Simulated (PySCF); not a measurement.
**One shape, several levels: PbSe (SMILES [Se][Pb])**

Wanted: a comparison of 6 runs (B3LYP/def2-TZVPP, BHLYP/def2-TZVPP, M06-2X/def2-TZVPP, TPSS/def2-TZVPP, wB97X/def2-TZVPP, SCS-MP2/def2-TZVPP) of PbSe. 

The calculation is run with PySCF 2.14.0.

2 further runs of the same task are left out: 2 set aside as unsound or not needed.

### 1 The molecule

PbSe has 2 atoms, charge 0, and is taken as a singlet. SMILES: `[Se][Pb]`. The shape comes from GFN2-xTB, which is rough for such elements, and wasn't checked as a minimum.

Bond lengths: Se1–Pb2 2.392 Å.

### 2 The energy at B3LYP/def2-TZVPP (core potential) (run 1)

input.xyz

```xyz
2

Se     0.000000     0.000000     0.000000
Pb     0.000000     0.000000     2.392190
```

job.py

```python
# PbSe
from pyscf import gto, dft

mol = gto.M(
    atom='input.xyz',
    max_memory=1860,
    basis='def2-tzvpp',
    ecp={'Pb': 'def2-svp'},
    verbose=4,
)

mf = dft.RKS(mol)
mf.xc = 'b3lyp'
mf.grids.level = 5
mf.conv_tol = 1e-10
mf.kernel()
if not mf.converged:
    mf = mf.newton().run(mf.mo_coeff, mf.mo_occ)

e_final = mf.e_tot
print(f'total energy: {e_final:.8f} hartree')
```

Command:

```bash
OMP_NUM_THREADS=1 python job.py
```

What it wrote:

```text
PySCF version 2.14.0

[INPUT] num. atoms = 2
[INPUT] num. electrons = 56
[INPUT] charge = 0
[INPUT] spin (= nelec alpha-beta = 2S) = 0
[INPUT] symmetry False subgroup None
[INPUT] Mole.unit = angstrom
[INPUT] Symbol           X                Y                Z      unit          X                Y                Z       unit  Magmom
[INPUT]  1 Se     0.000000000000   0.000000000000   0.000000000000 AA    0.000000000000   0.000000000000   0.000000000000 Bohr   0.0
[INPUT]  2 Pb     0.000000000000   0.000000000000   2.392190000000 AA    0.000000000000   0.000000000000   4.520583937923 Bohr   0.0

nuclear repulsion = 165.465349227344
number of shells = 32
number of NR pGTOs = 194
number of NR cGTOs = 98
basis = def2-tzvpp
ecp = {'Pb': 'def2-svp'}

[... 57 lines left out ...]
converged SCF energy = -2594.59034224899
total energy: -2594.59034225 hartree
```

Run time: 6.3 s. Hardware: 1 thread of Intel Xeon 6975P-C (Granite Rapids), shared host; peak memory 0.47 GiB.

### 3 The energy at BHLYP/def2-TZVPP (core potential) (run 2)

run.py

```python
# PbSe
from pyscf import gto, dft

molecule = gto.M(
    atom='''
Se     0.000000     0.000000     0.000000
Pb     0.000000     0.000000     4.520584
''',
    ecp={'Pb': 'def2-svp'},
    verbose=4,
    max_memory=1860,
    unit='bohr',
    basis='def2-tzvpp',
    charge=0,
)

mf = dft.RKS(molecule, xc='bhandhlyp')
mf.conv_tol = 1e-10
mf.grids.level = 5
mf.kernel()
if not mf.converged:
    mf = mf.newton().run(mf.mo_coeff, mf.mo_occ)

energy = mf.e_tot
print(f'total energy: {energy:.8f} hartree')
```

Command:

```bash
OMP_NUM_THREADS=1 python run.py
```

What it wrote:

```text
PySCF version 2.14.0

[INPUT] num. atoms = 2
[INPUT] num. electrons = 56
[INPUT] charge = 0
[INPUT] spin (= nelec alpha-beta = 2S) = 0
[INPUT] symmetry False subgroup None
[INPUT] Mole.unit = bohr
[INPUT] Symbol           X                Y                Z      unit          X                Y                Z       unit  Magmom
[INPUT]  1 Se     0.000000000000   0.000000000000   0.000000000000 AA    0.000000000000   0.000000000000   0.000000000000 Bohr   0.0
[INPUT]  2 Pb     0.000000000000   0.000000000000   2.392190032850 AA    0.000000000000   0.000000000000   4.520584000000 Bohr   0.0

nuclear repulsion = 165.465346955172
number of shells = 32
number of NR pGTOs = 194
number of NR cGTOs = 98
basis = def2-tzvpp
ecp = {'Pb': 'def2-svp'}

[... 59 lines left out ...]
converged SCF energy = -2594.34893392322
total energy: -2594.34893392 hartree
```

Run time: 6.6 s. Hardware: 1 thread of Intel Xeon 6975P-C (Granite Rapids), shared host; peak memory 0.47 GiB.

Run 3 isn't shown in full; the table further down has it.

### 4 A single-point energy at TPSS/def2-TZVPP (core potential) (run 4)

geometry.xyz

```xyz
2
PbSe
Se     0.000000     0.000000     0.000000
Pb     0.000000     0.000000     2.392190
```

run.py

```python
from pyscf import gto, dft

molecule = gto.Mole()
molecule.atom = 'geometry.xyz'
molecule.basis = 'def2-tzvpp'
molecule.charge = 0
molecule.max_memory = 1860
molecule.spin = 0
molecule.verbose = 3
molecule.ecp = {'Pb': 'def2-svp'}
molecule.build()

mf = dft.RKS(molecule, xc='tpss')
mf.conv_tol = 1e-10
mf.grids.level = 5
mf.kernel()
if not mf.converged:
    mf = mf.newton().run(mf.mo_coeff, mf.mo_occ)

e_final = mf.e_tot
print(f'total energy: {e_final:.8f} hartree')
```

Command:

```bash
OMP_NUM_THREADS=1 python run.py
```

What it wrote:

```text
converged SCF energy = -2594.36207937148
total energy: -2594.36207937 hartree
```

Run time: 9.6 s. Hardware: 1 thread of Intel Xeon 6975P-C (Granite Rapids), shared host; peak memory 0.5 GiB.

Run 5 isn't shown in full; the table further down has it.

### 5 A single-point energy at SCS-MP2/def2-TZVPP (core potential) (run 6)

calc.py

```python
from pyscf import gto, scf, mp

mol = gto.M(
    atom='''
Se       0.000000       0.000000       0.000000
Pb       0.000000       0.000000       2.392190
''',
    verbose=3,
    basis='def2-tzvpp',
    ecp={'Pb': 'def2-svp'},
    max_memory=1860,
    charge=0,
)

mf = scf.RHF(mol)
mf.conv_tol = 1e-10
mf.kernel()
if not mf.converged:
    mf = mf.newton().run(mf.mo_coeff, mf.mo_occ)

pt = mp.MP2(mf, frozen=13).run()
e_tot = mf.e_tot + 1.2 * pt.e_corr_os + pt.e_corr_ss / 3
print(f'total energy: {e_tot:.8f} hartree')
```

Command:

```bash
OMP_NUM_THREADS=1 python calc.py
```

What it wrote:

```text
converged SCF energy = -2591.73426531725
E(RMP2) = -2592.38947264731  E_corr = -0.655207330064507
E(SCS-RMP2) = -2592.32577228899  E_corr = -0.591506971740086
total energy: -2592.32577229 hartree
```

It took 2.1 s on 1 thread of Intel Xeon 6975P-C (Granite Rapids), shared host; peak memory 0.25 GiB.

### 6 All runs side by side

```
run                                level  integration grid  frozen core orbitals   energy (Eh)  dipole moment (D) of the reference  HOMO energy (eV)  LUMO energy (eV)  wall time
  1    B3LYP/def2-TZVPP (core potential)                 5                     –  -2594.590342                                3.71             -6.60             -2.68      6.3 s
  2    BHLYP/def2-TZVPP (core potential)                 5                     –  -2594.348934                                4.15             -7.54             -1.82      6.6 s
  3   M06-2X/def2-TZVPP (core potential)                 5                     –  -2594.379877                                4.40             -7.61             -1.68      9.6 s
  4     TPSS/def2-TZVPP (core potential)                 5                     –  -2594.362079                                3.64             -5.91             -3.00      9.6 s
  5    wB97X/def2-TZVPP (core potential)                 5                     –  -2594.546882                                4.19             -8.82             -0.77       19 s
  6  SCS-MP2/def2-TZVPP (core potential)                 –                    13  -2592.325772                                4.76             -8.73              0.00      2.1 s
```

### 7 Summary of results

```
                                           quantity           value
                                run 6: total energy  -2592.32577 Eh
        run 6: dipole moment (Hartree–Fock density)          4.76 D
         run 6: HOMO energy (Hartree–Fock orbitals)        -8.73 eV
         run 6: LUMO energy (Hartree–Fock orbitals)         0.00 eV
       run 6: HOMO–LUMO gap (Hartree–Fock orbitals)         8.73 eV
run 6: correlation energy (13 core orbitals frozen)      -591.5 mEh
```

In words: Over runs 1, 2, 3, 4, 5 the dipole moment (its size) runs from 3.64 D (TPSS/def2-TZVPP) to 4.40 D (M06-2X/def2-TZVPP). Over runs 1, 2, 3, 4, 5 the HOMO–LUMO gap runs from 2.91 eV (TPSS/def2-TZVPP) to 8.05 eV (wB97X/def2-TZVPP). Totals of different functionals can't be ranked against each other. All runs together took 53 s, the longest 19 s.
